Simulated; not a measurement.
**CdSi: which structure is lowest**

Aim: relax 2 candidate structures of CdSi by the same steps and rank them by energy.

Program: an electronic-structure code. Level of theory: DFT PBE, scalar-relativistic, plane waves, PAW. These are calculated values, not measurements.

## 1. The starting structure

The structure is hexagonal, space group P6_3/mmc (No. 194). Conventional cell: a = 3.865 Å, b = 3.865 Å, c = 5.522 Å, α = 90.00°, β = 90.00°, γ = 120.00°. Cd (site symmetry -3m) has 6 Si at 2.62 Å and 2 Cd at 2.76 Å as nearest neighbours. Si (site symmetry -6m2) has 6 Cd at 2.62 Å as nearest neighbours.

As a file:

```cif
data_structure
_symmetry_space_group_name_H-M 'P6_3/mmc'
_symmetry_Int_Tables_number 194
_cell_length_a 3.8654
_cell_length_b 3.8654
_cell_length_c 5.5220
_cell_angle_alpha 90.000
_cell_angle_beta 90.000
_cell_angle_gamma 120.000
_cell_volume 71.45
loop_
_atom_site_label
_atom_site_type_symbol
_atom_site_symmetry_multiplicity
_atom_site_Wyckoff_symbol
_atom_site_fract_x
_atom_site_fract_y
_atom_site_fract_z
_atom_site_occupancy
Cd1 Cd 2 a 0.00000 0.00000 0.00000 1
Si1 Si 2 c 0.33333 0.66667 0.25000 1
```

This is candidate A: nickel arsenide type (P6_3/mmc, No. 194).

## 2. A first look at the start (candidate A)

input.yaml

```yaml
crystal:
  lattice:
    - [3.8654042786, 0.0, 0.0]
    - [-1.9327021393, 3.3475383011, 0.0]
    - [0.0, 0.0, 5.5220065754]
  atoms:
    - { symbol: Cd, position: [0.0, 0.0, 0.0] }
    - { symbol: Cd, position: [0.0, 0.0, 0.5] }
    - { symbol: Si, position: [0.3333333333, 0.6666666667, 0.25] }
    - { symbol: Si, position: [0.6666666667, 0.3333333333, 0.75] }
basis:
  ecutwfc: 420
kpoints:
  mp_grid: { grid: [6, 6, 4] }
hamiltonian:
  xc: pbe
scf:
  occupations: { method: gaussian, width: 0.1 }
  lower_state_search: "off"
output:
  forces: true
  stress: true
  eigenvalues: true
```

Standard output (excerpt; [...] marks lines left out):

```text
Warning: RAYON_NUM_THREADS=1 ignored (pool sized by the plan → 1); use --threads N
[...]
Pseudopotentials: kind: paw
Pseudopotential: Cd, paw, valence charge 20, recommended cutoff 420 eV (normal), Cd.paw
Pseudopotential: Si, paw, valence charge 4, recommended cutoff 420 eV (normal), Si.paw
Functional definition: PBE
[...]
Crystal: 4 atoms, lattice volume = 71.452 Å³
Basis set: ecut = 420 eV, 1411 PW (Γ), exchange–correlation on 54×54×80 points (8 copies of the dense FFT grid, shifted against one another)
Bands: 29, of which v1, the nominal top of the filled ones, is band 24 counted from 1 (23 counted from 0)
Symmetry: 24 space group operations
Space group: P63/mmc (ITA 194), of the structure as read, at distance tolerance 4.1e-5 Å
[...]
SCF converged after 6 iterations
Free energy (F): -17777.445978 eV
[...]
E sigma→0 (E₀):  -17777.439732 eV
Entropy (-TS):   -0.012492 eV (-3.123 meV/atom)
Fermi energy:    12.974487 eV
[...]
--- Forces (eV/Å), atoms counted from 1 ---
  atom   1  Cd    -0.00000000    -0.00000000     0.00000000
  atom   2  Cd     0.00000000    -0.00000000     0.00000000
  atom   3  Si     0.00000000     0.00000000     0.00000000
  atom   4  Si     0.00000000    -0.00000000     0.00000000
[...]
--- Stress (GPa, compression-positive) ---
       19.654530      -0.000000       0.000000
        0.000000      19.654530       0.000000
        0.000000       0.000000      18.122963
  P = ⅓ Tr σ = 19.1440 GPa (191.440 kbar)
--- Band table (eV; the first three rows and the last of 21) ---
[...]
```

Run time: 2.1 s. Hardware: 1 thread of an Arm CPU, shared host; peak memory 0.33 GiB.

The probe gives pressure 19.1 GPa, largest force 0.00 eV/Å, gap on this mesh none (metal). With stress or forces this large, a rough relaxation on a coarse mesh goes ahead of the careful one.

## 3. Rough relaxation on the coarse mesh (candidate A)

input.yaml, as its differences from that of step 2:

```diff
@@ -23 +23,6 @@
   eigenvalues: true
+relax:
+  adjacent_minimum: "off"
+  f_tol: 0.04
+  max_steps: 70
+  cell: { stress_tol: 0.4 }
```

Standard output:

```text
Warning: RAYON_NUM_THREADS=1 ignored (pool sized by the plan → 1); use --threads N
Engine: dft, aarch64-unknown-linux-gnu
[... 4 set-up lines as earlier in the session ...]
  parameter kappa = 0.804
  parameter beta = 0.06672455060314922
  exchange = pbe_x(kappa = kappa, mu = beta*pi^2/3)
  correlation = pbe_c(beta = beta)
Crystal: 4 atoms, lattice volume = 71.452 Å³
Basis set: ecut = 420 eV, 1411 PW (Γ), exchange–correlation on 54×54×80 points (8 copies of the dense FFT grid, shifted against one another)
Bands: 29, of which v1, the nominal top of the filled ones, is band 24 counted from 1 (23 counted from 0)
[... 2 set-up lines as earlier in the session ...]
k-points: 21 of 144
Non-local potential: Cd, projectors of the file, l = 0: 3, l = 1: 2, l = 2: 2, l = 3: 1
Non-local potential: Si, projectors of the file, l = 0: 2, l = 1: 2, l = 2: 2
PAW form: soft (Blöchl's): semilocal exchange-correlation on the pseudo side does not see the compensation charge
PAW one-centre angular grid: Cd, 590 points (default); XC on 64 Gauss nodes
PAW one-centre angular grid: Si, 110 points (default); XC on 64 Gauss nodes
Initial density: superposition of atomic densities (neutral atoms: chi_scale 0, normalization atom), corrected by the library's trained network
Initial wavefunctions: pseudopotential atomic-orbital guess
Functional: x = pbe(κ = 0.804, μ = 0.2195149727645171), c = pbe(β = 0.06672455060314922)
SCF iter   1: F=—  HF=-17777.444973 eV  |F-HF|=—  |Δ(HF+E_count)|=         —  Δρ=2.59e-3  dr2=4.12e-3  ethr=1.77e-3  ⟨swp⟩=5.7  Hψ=2403  notcnv=0
preconditioner: auto → Resta (q_TF=auto, 2.553 Å⁻¹)  ε∞=6.2  [insulator: Δε(μ)=0.184 eV  Ē_g=10.927 eV  σ=0.100 eV  W_gap=0.71  n_scr=22 (ndim 8)  ℏωp=24.8 eV  f_vac=0.000  D(μ)=2.48/eV (n_scr^D=22)  ε∞_Penn≈6.2]
SCF iter   2: F=—  HF=-17777.445999 eV  |F-HF|=—  |Δ(HF+E_count)|=   1.03e-3  Δρ=1.41e-3  dr2=1.36e-3  ethr=8.59e-6  ⟨swp⟩=2.0  Hψ=1031  notcnv=0
SCF iter   3: F=—  HF=-17777.445983 eV  |F-HF|=—  |Δ(HF+E_count)|=   1.61e-5  Δρ=5.78e-4  dr2=2.17e-4  ethr=2.84e-6  ⟨swp⟩=2.3  Hψ=896  notcnv=0
SCF iter   4: F=—  HF=-17777.445945 eV  |F-HF|=—  |Δ(HF+E_count)|=   3.83e-5  Δρ=1.03e-4  dr2=9.05e-6  ethr=4.53e-7  ⟨swp⟩=2.7  Hψ=1132  notcnv=0
SCF iter   5: F=—  HF=-17777.445977 eV  |F-HF|=—  |Δ(HF+E_count)|=   3.28e-5  Δρ=2.89e-5  dr2=6.22e-7  ethr=1.89e-8  ⟨swp⟩=2.0  Hψ=789  notcnv=0
SCF iter   6: F=-17777.445978 eV  HF=-17777.445978 eV  |F-HF|=2.55e-8  |Δ(HF+E_count)|=   4.43e-7  Δρ=6.14e-6  dr2=2.70e-8  ethr=2.08e-10  ⟨swp⟩=7.4  Hψ=2641  notcnv=0
SCF 1 converged in 6 iterations: F = -17777.445978 eV  dr2 = 2.70e-8
relax step   1: F+E_penalty+E_count = -17777.44597783 eV  Δ(F+E_penalty+E_count) = +0.000e0 eV  max|allowed force component| = 2.035e-16 eV/Å  Δτ_max = 0.0000 Å  P = +19.144 GPa  Ω = 71.452 Å³  (6 SCF iters, dr2 threshold 1.00e-7 eV, accepted)
Crystal: 4 atoms, lattice volume = 82.037 Å³
Basis set: ecut = 420 eV, 1651 PW (Γ), exchange–correlation on 54×54×80 points (8 copies of the dense FFT grid, shifted against one another)
Initial density: handed on by an earlier stage of this run
Initial wavefunctions: those handed on with the density
iter 1 solved again at ethr=2.59e-4 eV; its pass at ethr=3.10e-3 eV (dr2=1.24e-1 eV) is discarded
SCF iter   1: F=—  HF=-17778.203357 eV  |F-HF|=—  |Δ(HF+E_count)|=         —  Δρ=1.03e-2  dr2=1.26e-1  ethr=2.59e-4  ⟨swp⟩=1.0  Hψ=3459  notcnv=0
preconditioner: auto → Kerker (q_TF=auto, 2.495 Å⁻¹)  [metal: Δε(μ)=0.033 eV  Ē_g=10.403 eV  σ=0.100 eV  W_gap=0.18  n_scr=22 (ndim 8)  ℏωp=23.2 eV  f_vac=0.007  D(μ)=2.88/eV (n_scr^D=22)]
SCF iter   2: F=—  HF=-17778.169804 eV  |F-HF|=—  |Δ(HF+E_count)|=   3.36e-2  Δρ=4.22e-3  dr2=2.55e-2  ethr=2.59e-4  ⟨swp⟩=2.2  Hψ=972  notcnv=0
SCF iter   3: F=—  HF=-17778.162027 eV  |F-HF|=—  |Δ(HF+E_count)|=   7.78e-3  Δρ=1.51e-3  dr2=2.54e-3  ethr=5.30e-5  ⟨swp⟩=2.1  Hψ=900  notcnv=0
SCF iter   4: F=—  HF=-17778.161713 eV  |F-HF|=—  |Δ(HF+E_count)|=   3.14e-4  Δρ=3.46e-4  dr2=8.03e-5  ethr=5.29e-6  ⟨swp⟩=2.2  Hψ=888  notcnv=0
SCF iter   5: F=—  HF=-17778.161768 eV  |F-HF|=—  |Δ(HF+E_count)|=   5.49e-5  Δρ=8.89e-5  dr2=8.39e-6  ethr=1.67e-7  ⟨swp⟩=2.0  Hψ=920  notcnv=0
SCF iter   6: F=—  HF=-17778.161775 eV  |F-HF|=—  |Δ(HF+E_count)|=   7.30e-6  Δρ=2.29e-5  dr2=8.55e-7  ethr=1.75e-8  ⟨swp⟩=2.2  Hψ=905  notcnv=0
SCF iter   7: F=-17778.161775 eV  HF=-17778.161775 eV  |F-HF|=7.59e-9  |Δ(HF+E_count)|=   2.26e-7  Δρ=5.94e-6  dr2=3.18e-8  ethr=8.33e-10  ⟨swp⟩=7.0  Hψ=2590  notcnv=0
SCF 2 converged in 7 iterations: F = -17778.161775 eV  dr2 = 3.18e-8
relax step   2: F+E_penalty+E_count = -17778.16177537 eV  Δ(F+E_penalty+E_count) = -7.158e-1 eV  max|allowed force component| = 7.401e-17 eV/Å  Δτ_max = 0.0000 Å  P = +4.344 GPa  Ω = 82.037 Å³  energy of the carried Pulay correction = -3.352e-3 eV  (7 SCF iters, dr2 threshold 4.00e-7 eV, accepted)
Crystal: 4 atoms, lattice volume = 85.760 Å³
iter 1 solved again at ethr=1.69e-5 eV; its pass at ethr=3.10e-3 eV (dr2=8.13e-3 eV) is discarded
SCF iter   1: F=—  HF=-17778.229989 eV  |F-HF|=—  |Δ(HF+E_count)|=         —  Δρ=2.70e-3  dr2=9.21e-3  ethr=1.69e-5  ⟨swp⟩=1.0  Hψ=2984  notcnv=0
preconditioner: auto → Kerker (q_TF=auto, 2.477 Å⁻¹)  [metal: Δε(μ)=0.046 eV  Ē_g=10.045 eV  σ=0.100 eV  W_gap=0.25  n_scr=22 (ndim 8)  ℏωp=22.7 eV  f_vac=0.005  D(μ)=3.45/eV (n_scr^D=22)]
SCF iter   2: F=—  HF=-17778.227570 eV  |F-HF|=—  |Δ(HF+E_count)|=   2.42e-3  Δρ=1.11e-3  dr2=1.92e-3  ethr=1.69e-5  ⟨swp⟩=2.5  Hψ=929  notcnv=0
SCF iter   3: F=—  HF=-17778.226972 eV  |F-HF|=—  |Δ(HF+E_count)|=   5.98e-4  Δρ=3.88e-4  dr2=1.86e-4  ethr=4.00e-6  ⟨swp⟩=2.3  Hψ=795  notcnv=0
SCF iter   4: F=—  HF=-17778.227013 eV  |F-HF|=—  |Δ(HF+E_count)|=   4.07e-5  Δρ=9.35e-5  dr2=5.72e-6  ethr=3.88e-7  ⟨swp⟩=2.1  Hψ=896  notcnv=0
SCF iter   5: F=—  HF=-17778.227016 eV  |F-HF|=—  |Δ(HF+E_count)|=   3.00e-6  Δρ=2.03e-5  dr2=4.83e-7  ethr=1.19e-8  ⟨swp⟩=2.0  Hψ=934  notcnv=0
SCF iter   6: F=-17778.227017 eV  HF=-17778.227017 eV  |F-HF|=2.94e-8  |Δ(HF+E_count)|=   5.11e-7  Δρ=6.07e-6  dr2=6.38e-8  ethr=8.33e-10  ⟨swp⟩=5.5  Hψ=2459  notcnv=0
SCF 3 converged in 6 iterations: F = -17778.227017 eV  dr2 = 6.38e-8
relax step   3: F+E_penalty+E_count = -17778.22701663 eV  Δ(F+E_penalty+E_count) = -6.524e-2 eV  max|allowed force component| = 1.388e-16 eV/Å  Δτ_max = 0.0000 Å  P = +1.189 GPa  Ω = 85.760 Å³  energy of the carried Pulay correction = -4.423e-3 eV  (6 SCF iters, dr2 threshold 4.00e-7 eV, accepted)
Crystal: 4 atoms, lattice volume = 87.677 Å³
Basis set: ecut = 420 eV, 1657 PW (Γ), exchange–correlation on 54×54×80 points (8 copies of the dense FFT grid, shifted against one another)
iter 1 solved again at ethr=3.72e-6 eV; its pass at ethr=3.10e-3 eV (dr2=1.79e-3 eV) is discarded
SCF iter   1: F=—  HF=-17778.232892 eV  |F-HF|=—  |Δ(HF+E_count)|=         —  Δρ=1.32e-3  dr2=2.15e-3  ethr=3.72e-6  ⟨swp⟩=1.9  Hψ=2919  notcnv=0
preconditioner: auto → Kerker (q_TF=auto, 2.468 Å⁻¹)  [metal: Δε(μ)=0.041 eV  Ē_g=9.924 eV  σ=0.100 eV  W_gap=0.22  n_scr=22 (ndim 8)  ℏωp=22.4 eV  f_vac=0.005  D(μ)=3.30/eV (n_scr^D=22)]
SCF iter   2: F=—  HF=-17778.232338 eV  |F-HF|=—  |Δ(HF+E_count)|=   5.54e-4  Δρ=5.57e-4  dr2=4.55e-4  ethr=3.72e-6  ⟨swp⟩=2.5  Hψ=914  notcnv=0
SCF iter   3: F=—  HF=-17778.232209 eV  |F-HF|=—  |Δ(HF+E_count)|=   1.29e-4  Δρ=1.91e-4  dr2=3.96e-5  ethr=9.48e-7  ⟨swp⟩=2.3  Hψ=815  notcnv=0
SCF iter   4: F=—  HF=-17778.232273 eV  |F-HF|=—  |Δ(HF+E_count)|=   6.38e-5  Δρ=4.55e-5  dr2=2.00e-6  ethr=8.25e-8  ⟨swp⟩=2.3  Hψ=904  notcnv=0
SCF iter   5: F=-17778.232274 eV  HF=-17778.232274 eV  |F-HF|=1.94e-7  |Δ(HF+E_count)|=   1.35e-6  Δρ=1.39e-5  dr2=2.70e-7  ethr=8.33e-10  ⟨swp⟩=5.7  Hψ=2605  notcnv=0
SCF 4 converged in 5 iterations: F = -17778.232274 eV  dr2 = 2.70e-7
relax step   4: F+E_penalty+E_count = -17778.23227442 eV  Δ(F+E_penalty+E_count) = -5.258e-3 eV  max|allowed force component| = 1.758e-16 eV/Å  Δτ_max = 0.0000 Å  P = -0.170 GPa  Ω = 87.677 Å³  energy of the carried Pulay correction = -4.956e-3 eV  (5 SCF iters, dr2 threshold 4.00e-7 eV, accepted)
Basis set: ecut = 420 eV, 1657 PW (Γ), exchange–correlation on 60×60×80 points (8 copies of the dense FFT grid, shifted against one another)
Initial wavefunctions: pseudopotential atomic-orbital guess (no wavefunctions were taken with the density)
iter 1 solved again at ethr=4.29e-8 eV; its pass at ethr=3.10e-3 eV (dr2=2.06e-5 eV) is discarded
SCF iter   1: F=—  HF=-17778.238290 eV  |F-HF|=—  |Δ(HF+E_count)|=         —  Δρ=2.71e-4  dr2=8.10e-6  ethr=4.29e-8  ⟨swp⟩=3.0  Hψ=4038  notcnv=0
preconditioner: auto → Kerker (q_TF=auto, 2.468 Å⁻¹)  [metal: Δε(μ)=0.040 eV  Ē_g=9.896 eV  σ=0.100 eV  W_gap=0.22  n_scr=22 (ndim 8)  ℏωp=22.4 eV  f_vac=0.003  D(μ)=3.32/eV (n_scr^D=22)]
SCF iter   2: F=—  HF=-17778.238317 eV  |F-HF|=—  |Δ(HF+E_count)|=   2.68e-5  Δρ=1.43e-4  dr2=2.34e-6  ethr=1.69e-8  ⟨swp⟩=2.8  Hψ=948  notcnv=0
SCF iter   3: F=—  HF=-17778.238318 eV  |F-HF|=—  |Δ(HF+E_count)|=   1.39e-6  Δρ=1.18e-5  dr2=6.74e-8  ethr=4.86e-9  ⟨swp⟩=2.0  Hψ=939  notcnv=0
SCF iter   4: F=—  HF=-17778.238318 eV  |F-HF|=—  |Δ(HF+E_count)|=   4.54e-8  Δρ=3.25e-6  dr2=1.57e-8  ethr=1.40e-10  ⟨swp⟩=2.1  Hψ=962  notcnv=0
SCF iter   5: F=-17778.238318 eV  HF=-17778.238318 eV  |F-HF|=7.89e-10  |Δ(HF+E_count)|=   1.49e-8  Δρ=1.09e-6  dr2=1.35e-9  ethr=5.33e-12  ⟨swp⟩=3.0  Hψ=2234  notcnv=0
SCF 5 converged in 5 iterations: F = -17778.238318 eV  dr2 = 1.35e-9
relax step   5: F+E_penalty+E_count = -17778.23831845 eV  Δ(F+E_penalty+E_count) = -6.044e-3 eV  max|allowed force component| = 1.619e-16 eV/Å  Δτ_max = 0.0000 Å  P = -0.097 GPa  Ω = 87.677 Å³  stress off target by 2.92e-1 GPa  SCF on the basis re-selected at this cell (its energy is not comparable with the rows above)  (5 SCF iters)
basis re-selected at this cell: Δ(F+E_penalty+E_count) = -6.044e-3 eV, ΔP = +0.073 GPa vs the last step (what re-selecting the basis moved, of the pressure what is left beyond the Pulay correction that the steps carried, after the strain that the cell walked since its last selection, with what the two solves' SCF thresholds leave and, on support functions, any second-order correction that the steps lacked; it is no measure of the basis error at this ecutwfc). The dense FFT grid was sized anew with the basis: this SCF ran on 30×30×40 points, the steps before it on 27×27×40, so part of this shift can come from that change (see relax.cell in the input reference). This SCF's stress stands 2.92e-1 GPa from its target on what of the cell is left free (relax.cell.stress_tol is 4.00e-1 GPa) and its largest allowed force component is 1.62e-16 eV/Å (relax.f_tol is 4.00e-2 eV/Å): within both
SCF converged after 5 iterations
Free energy (F): -17778.238318 eV
Harris-Foulkes:  -17778.238318 eV  (|F-HF|=7.89e-10)
Internal energy: -17778.221707 eV  (E = F + TS)
E sigma→0 (E₀):  -17778.230013 eV
Entropy (-TS):   -0.016612 eV (-4.153 meV/atom)
Fermi energy:    9.685464 eV
--- Per-component energies (eV) ---
  E_band       = -933.494621
  E_kinetic    = 1083.070461
  E_local      = -7734.622924  (includes V_loc(G=0)·N_el)
  E_nonlocal   = 115.503755
  E_hartree    = 3607.669601
  E_xc         = -462.812377
  E_vxc        = -535.335730  (∫ρ·V_xc dr)
  E_paw        = -9186.710405  (= ΣΔE_a)
  E_vpaw       = -1077.448876  (= ΣTr[D̂ρ^β])
  E_aug_tail   = 0.000042  (compensation charges beyond the density's cutoff)
  E_ewald      = -5200.319860
  E_smearing   = -0.016612  (= −TS)
  E_closure    = 0.000000  (closes the sum)
  Σ components = -17778.238318   (vs F -17778.238318, Δ=0.00e0)
--- Forces (eV/Å), atoms counted from 1 ---
  atom   1  Cd    -0.00000000     0.00000000     0.00000000
  atom   2  Cd    -0.00000000     0.00000000     0.00000000
  atom   3  Si     0.00000000     0.00000000     0.00000000
  atom   4  Si     0.00000000    -0.00000000     0.00000000
  max |Σ_I F_I| component: 5.55e-17 eV/Å
--- Stress (GPa, compression-positive) ---
        0.000599       0.000000       0.000000
        0.000000       0.000599       0.000000
        0.000000       0.000000      -0.291512
  P = ⅓ Tr σ = -0.0968 GPa (-0.968 kbar)
--- Band table (eV; the first three rows and the last of 21) ---
  k-point 0: bands = ["-93.0512", "-93.0483", "-54.1480", "-54.1011", "-54.0844", "-54.0844", "-54.0806", "-54.0806", "-0.4068", "0.3196", "0.5705", "0.5705", "0.9478", "0.9478", "1.0649", "1.0649", "1.3054", "1.3865", "1.3865", "2.7848", "5.7487", "10.2189", "10.2189", "11.2671", "11.2671", "12.3217", "12.4160", "12.5645", "14.8716"]
  k-point 1: bands = ["-93.0507", "-93.0487", "-54.1411", "-54.1080", "-54.0839", "-54.0839", "-54.0812", "-54.0812", "-0.1284", "0.4673", "0.6611", "0.6611", "0.9825", "0.9825", "1.0214", "1.0214", "1.1186", "1.2802", "1.2802", "1.9713", "6.8657", "10.4689", "10.4689", "10.8585", "11.2277", "11.2277", "12.7195", "13.3185", "14.5940"]
  k-point 2: bands = ["-93.0497", "-93.0497", "-54.1246", "-54.1246", "-54.0825", "-54.0825", "-54.0825", "-54.0825", "0.5885", "0.5885", "0.8703", "0.8703", "0.8703", "0.8703", "0.9258", "0.9258", "1.0902", "1.0902", "1.0902", "1.0902", "8.8659", "8.8659", "10.9638", "10.9638", "10.9638", "10.9638", "13.3308", "13.3308", "14.5348"]
  k-point 20: bands = ["-93.0497", "-93.0497", "-54.1245", "-54.1245", "-54.0828", "-54.0828", "-54.0828", "-54.0828", "0.3557", "0.3557", "0.8466", "0.8466", "0.9650", "0.9650", "1.0605", "1.0605", "1.1387", "1.1387", "3.7235", "3.7235", "5.1167", "5.1167", "6.7125", "6.7125", "12.1857", "12.1857", "14.5704", "14.5704", "14.7467"]
--- Relaxed structure (4 steps of the walk, 4 accepted, 1 SCFs on fresh bases) ---
  F+E_penalty+E_count = -17778.23831845 eV   max|allowed force component| = 1.619e-16 eV/Å   (the final SCF, on the basis selected at the relaxed cell)
  cell:  # Å, volume = 87.6773 Å³
    - [4.165526615694519, 9.568157984139003e-34, 0.0]
    - [-2.0827633078472596, 3.6074518693316717, 0.0]
    - [0.0, 0.0, 5.834674991194915]
  atoms:
    - { symbol: Cd, position: [-3.380722687007694e-34, 4.7943935989613574e-36, -4.650314260682136e-35] }
    - { symbol: Cd, position: [-4.8002321282992055e-34, -3.7875709431795067e-34, 0.5] }
    - { symbol: Si, position: [0.33333333333333337, 0.6666666666666667, 0.25] }
    - { symbol: Si, position: [0.6666666666666667, 0.33333333333333337, 0.75] }
```

Wall time 12 s (1 thread of an Arm CPU, shared host); peak memory 0.36 GiB.

Relaxation path:

```csv
step,E - E(step 1) (eV/cell),largest force component (eV/Å),pressure (GPa),volume (Å³)
1,0.0000,0.0000,19.14,71.45
2,-0.7158,0.0000,4.34,82.04
3,-0.7810,0.0000,1.19,85.76
4,-0.7863,0.0000,-0.17,87.68
5,-0.7923,0.0000,-0.10,87.68
```

Step 1 is the start. Step 5 repeats the geometry before it on a plane-wave basis chosen anew for that cell, so its energy need not be comparable with the rows above.

|  | before | after | change |
| --- | --- | --- | --- |
| a (Å) | 3.865 | 4.166 | +7.8 % |
| b (Å) | 3.865 | 4.166 | +7.8 % |
| c (Å) | 5.522 | 5.835 | +5.7 % |
| volume (Å³/atom) | 17.86 | 21.92 | +22.7 % |
| shortest distance (Å) | 2.624 | 2.813 | +7.2 % |
| space group (0.01 Å) | P6_3/mmc | P6_3/mmc | same |

The run keeps the 24 symmetry operations of the start, so it could not have lowered the symmetry.

[end of part 1 of 4]
